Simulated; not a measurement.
**C2H2BF (SMILES C#CBF) at B3LYP/6-31G(d) (Cartesian functions)**

What is the vertical electron affinity of C2H2BF at B3LYP/6-31G* (Cartesian functions)? 

Program for the calculation: unnamed code.

68 further runs of the same task are left out: 68 set aside as unsound or not needed. Runs told in other sessions of the task aren't counted.

## 1. Starting point

C2H2BF has 6 atoms, charge 0, and is taken as a singlet. As SMILES, `C#CBF`. The coordinates come from a PBE0-D4/def2-TZVP relaxation.

Bond lengths: C1–C2 1.206 Å, C2–B3 1.520 Å, B3–F4 1.320 Å, C1–H5 1.066 Å, B3–H6 1.195 Å. Angles: C1–C2–B3 177.2°, C2–B3–F4 119.6°, C2–C1–H5 179.5°, C2–B3–H6 122.2°, F4–B3–H6 118.2°.

## 2. A single-point energy at B3LYP/6-31G(d) (Cartesian functions)

Contents of molecule.yaml:

```yaml
crystal:
  periodic: [false, false, false]
  atoms:
    - {symbol: C, position_ang: [-0.021100, 0.988400, -1.258500]}
    - {symbol: C, position_ang: [0.000900, 0.222400, -0.327200]}
    - {symbol: B, position_ang: [0.026000, -0.684600, 0.891800]}
    - {symbol: F, position_ang: [0.064900, -1.994400, 0.729000]}
    - {symbol: H, position_ang: [-0.040400, 1.658500, -2.087600]}
    - {symbol: H, position_ang: [0.011700, -0.254300, 2.006400]}
basis:
  gaussian:
    orbitals: "6-31G*"
hamiltonian:
  xc: {name: B3LYP}
accuracy: high
output:
  orbitals: {seedname: orbitals}
```

Run with:

```console
$ dft run molecule.yaml --threads 1 --pin off --max-ram 2610MiB --events-out events.jsonl --progress --plain --runs-dir runs
```

Log:

```text
Warning: RAYON_NUM_THREADS=1 ignored (pool sized by the plan → 1); use --threads N
Functional definition: B3LYP
  name "B3LYP"
  parameter a0 = 0.2
  parameter ax = 0.72
  parameter ac = 0.81
  exchange = (1 - a0 - ax)*slater_x + ax*b88_x + a0*exact_x
  correlation = (1 - ac)*vwn_rpa_c + ac*lyp_c
1316 factors; integrals over basis functions are off by at most 3.3e-9 eV
mean field evaluation 1: about -5495.7711 eV, gradient 3.9e1 eV
mean field evaluation 2: about -5495.2625 eV, gradient 4.4e1 eV
mean field evaluation 4: about -5499.2170 eV, gradient 2.2e0 eV
mean field evaluation 8: about -5499.2246 eV, gradient 5.4e-2 eV
mean field evaluation 16: about -5499.2246 eV, gradient 7.8e-7 eV
mean field -5499.22464497 eV, -202.0927781944 hartree, gradient 9.1e-9 eV, S^2 0.000000; 0 other end points of the search recorded, 0 dependent functions left out
reference -5499.22467546 eV, -202.0927793148 hartree; 14, 14 occupied and 50, 50 virtual orbitals, 1316 factors
Total energy: -5499.22467546 eV, -202.0927793148 hartree
```

Run time: 3.3 s. Hardware: 1 thread of Arm Neoverse V1, shared host; peak memory 0.15 GiB.

## 3. The doublet anion, same level

Contents of run.yaml:

```yaml
crystal:
  periodic: [false, false, false]
  atoms:
    - {symbol: C, position_ang: [-0.021100, 0.988400, -1.258500]}
    - {symbol: C, position_ang: [0.000900, 0.222400, -0.327200]}
    - {symbol: B, position_ang: [0.026000, -0.684600, 0.891800]}
    - {symbol: F, position_ang: [0.064900, -1.994400, 0.729000]}
    - {symbol: H, position_ang: [-0.040400, 1.658500, -2.087600]}
    - {symbol: H, position_ang: [0.011700, -0.254300, 2.006400]}
basis:
  gaussian:
    orbitals: "6-31G*"
output: {orbitals: {seedname: orbitals}}
hamiltonian:
  xc: {name: B3LYP}
total_charge: -1
accuracy: high
magnetization:
  spin_polarized: true
  initial_magnetization: 1
```

Run with:

```console
$ dft run run.yaml --threads 1 --pin off --max-ram 2610MiB --events-out events.jsonl --progress --plain --runs-dir runs
```

Log:

```text
Warning: RAYON_NUM_THREADS=1 ignored (pool sized by the plan → 1); use --threads N
[... 7 set-up lines as earlier in the session ...]
1319 factors; integrals over basis functions are off by at most 3.3e-9 eV
mean field evaluation 1: about -5494.1334 eV, gradient 2.9e1 eV
mean field evaluation 2: about -5488.7580 eV, gradient 4.4e1 eV
mean field evaluation 4: about -5498.0939 eV, gradient 5.8e0 eV
mean field evaluation 8: about -5498.3392 eV, gradient 1.4e-1 eV
mean field evaluation 16: about -5498.3393 eV, gradient 1.8e-4 eV
mean field -5498.33931908 eV, -202.0602430679 hartree, gradient 3.9e-8 eV, S^2 0.757510; 0 other end points of the search recorded, 0 dependent functions left out
reference -5498.33935092 eV, -202.0602442381 hartree; 15, 14 occupied and 49, 50 virtual orbitals, 1319 factors
Total energy: -5498.33935092 eV, -202.0602442381 hartree
```

Wall time 6.6 s (1 thread of Arm Neoverse V1, shared host); peak memory 0.22 GiB.

## 4. What came out

At B3LYP/6-31G* (Cartesian functions):

```
                                         quantity          value
                     singlet C2H2BF: total energy  -202.09278 Eh
                      singlet C2H2BF: HOMO energy       -7.97 eV
                      singlet C2H2BF: LUMO energy       -1.63 eV
                    singlet C2H2BF: HOMO–LUMO gap        6.34 eV
                      doublet anion: total energy  -202.06024 Eh
doublet anion: HOMO energy (highest over α and β)        3.44 eV
 doublet anion: LUMO energy (lowest over α and β)        6.11 eV
                              doublet anion: ⟨S²⟩          0.758
vertical electron affinity (to the doublet anion)      -0.885 eV
```

What this shows: The anion lies 0.89 eV (85.4 kJ/mol) above the neutral: the electron isn't bound at this level, and such a value depends on the basis. Without diffuse functions anions come out too high. The HOMO (doublet anion) lies at positive energy, 3.44 eV, from the functional's self-interaction, a short basis or an electron that isn't bound; only total energies against the neutral tell.
